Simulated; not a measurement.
# TaGa5N6: the cost of one run

Program: an electronic-structure code. Level of theory: DFT PBE, scalar-relativistic, plane waves, PAW. These are calculated values, not measurements.

The COD entry's cell or inner coordinates are ideal or old and differ from later refinements, so a difference from it is no clean test against experiment.

**1. Starting point**

It takes space group P6_3mc (No. 186, hexagonal). The conventional cell has a = 3.218 Å, b = 3.218 Å, c = 5.243 Å, α = 90.00°, β = 90.00°, γ = 120.00°. Ga (site symmetry 3m) has 4 N at 1.97 to 1.98 Å as nearest neighbours. N (site symmetry 3m) is surrounded by 4 Ga at 1.97 to 1.98 Å.

As a file:

```cif
data_structure
_symmetry_space_group_name_H-M 'P 1'
_symmetry_Int_Tables_number 1
_cell_length_a 3.2184
_cell_length_b 3.2184
_cell_length_c 5.2430
_cell_angle_alpha 90.000
_cell_angle_beta 90.000
_cell_angle_gamma 120.000
_cell_volume 47.03
loop_
_atom_site_label
_atom_site_type_symbol
_atom_site_fract_x
_atom_site_fract_y
_atom_site_fract_z
_atom_site_occupancy
Ga1 Ga 0.33333 0.66667 0.99913 1
Ga2 Ga 0.66667 0.33333 0.49913 1
N1 N 0.33333 0.66667 0.37587 1
N2 N 0.66667 0.33333 0.87587 1
```

This cell was relaxed beforehand with the same method: volume 11.76 Å³/atom, gap on the mesh 1.71 eV.

**2. Next: the 5/1 superlattice along [001]**

m/n counts planes of the exchanged element. Cell and atoms relax; the formation energy counts from both relaxed end members (-2083.9594 eV an atom, and -5158.8869 eV an atom for TaN).

The cell holds 5 Ga, 6 N, 1 Ta: a = 3.239 Å, b = 3.239 Å, c = 15.827 Å, α = 90.00°, β = 90.00°, γ = 120.00°.

**3. The relaxation run**

input.yaml reads:

```yaml
crystal:
  lattice:
    - [3.2385321064, 0.0, 0.0]
    - [-1.6192660532, 2.8046510751, 0.0]
    - [0.0, 0.0, 15.8273396598]
  atoms:
    - { symbol: Ga, position: [0.3333333333, 0.6666666667, 0.333043896] }
    - { symbol: Ga, position: [0.6666666667, 0.3333333333, 0.1663772294] }
    - { symbol: "N", position: [0.3333333333, 0.6666666667, 0.1252894373] }
    - { symbol: "N", position: [0.6666666667, 0.3333333333, 0.291956104] }
    - { symbol: Ga, position: [0.3333333333, 0.6666666667, 0.6663772294] }
    - { symbol: Ga, position: [0.6666666667, 0.3333333333, 0.4997105627] }
    - { symbol: "N", position: [0.3333333333, 0.6666666667, 0.4586227706] }
    - { symbol: "N", position: [0.6666666667, 0.3333333333, 0.6252894373] }
    - { symbol: Ta, position: [0.3333333333, 0.6666666667, 0.9997105627] }
    - { symbol: Ga, position: [0.6666666667, 0.3333333333, 0.833043896] }
    - { symbol: "N", position: [0.3333333333, 0.6666666667, 0.791956104] }
    - { symbol: "N", position: [0.6666666667, 0.3333333333, 0.9586227706] }
basis:
  ecutwfc: 420
kpoints:
  mp_grid: { grid: [12, 12, 4] }
hamiltonian:
  xc: pbe
scf:
  occupations: { method: gaussian, width: 0.1 }
output:
  forces: true
  stress: true
  eigenvalues: true
  populations: true
relax:
  adjacent_minimum: "off"
  f_tol: 0.01
  max_steps: 45
  cell: { stress_tol: 0.05 }
```

On the command line:

```
$ dft run input.yaml --threads 2 --pin off --max-ram 5120MiB --backend cpu --events-out ev --progress --plain --runs-dir out
```

**Question.** How long does this run take on 2 threads of AMD EPYC 9R45 (Zen 5), shared host, and how much memory does it need?

About 1.8 min, with a peak of 0.86 GiB.
